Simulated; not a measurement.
Crystal: CsLi2.

```
Cs Li
1.0
     3.96633    0.00000    0.00000
    -1.98317    3.43495    0.00000
     0.00000    0.00000   10.02838
Cs Li
1 2
Direct
  0.00000 0.00000 0.00000
  0.33333 0.66667 0.34863
  0.33333 0.66667 0.65137
```

The cell was built by a generator and needn't be a form met in nature.

```yaml
Program: an electronic-structure code
Task: relaxation of cell and atoms
Functional: LDA
Potentials_or_basis: built-in PAW
Cutoff: "420 eV (not typed: the program's choice for these potentials)"
k_mesh: 8 × 8 × 3
Occupations: fermi-dirac, width 0.05 eV
Spin: no spin polarisation
```

At the start: volume 45.54 Å³/atom.

Problem. How do energy, volume and symmetry change on relaxing?

Solution. It ends after 6 steps and the volume is 37.47 Å³/atom (-17.7 %); space group P-6m2 (No. 187, to 0.05 Å).

The path:
```csv
step,energy change (eV),largest force (eV/Å),volume (Å³)
1,0.0000,0.0191,136.63
2,-0.0221,0.0010,131.40
3,-0.0637,0.0352,115.01
4,-0.0663,0.0083,113.11
5,-0.0665,0.0011,112.41
6,-0.0662,0.0011,112.41
```

Final structure:
```
Cs Li
1.0
     3.66913    0.00000    0.00000
    -1.83457    3.17756    0.00000
     0.00000    0.00000    9.64154
Cs Li
1 2
Direct
  0.00000 0.00000 0.00000
  0.33333 0.66667 0.34859
  0.33333 0.66667 0.65141
```

Caveat: the volume moved by over 15 %; the plane-wave basis is chosen anew once the cell has moved, so the energies of steps on either side of that aren't comparable; the PAW data sets come from PBE, with cores solved anew for the run's functional, which leaves a small shift of forces and pressure.

Cost: the LDA cell relaxation behind this (3 atoms in its input) took 15 s (wall time) on 2 threads of Arm Neoverse V2, with a peak memory of 0.35 GiB. The command was `dft run input.yaml --threads 2 --pin off --max-ram 5632MiB --backend cpu --events-out ev --progress --plain --runs-dir out`. The host was shared, so the time is rough. The program was a development build.
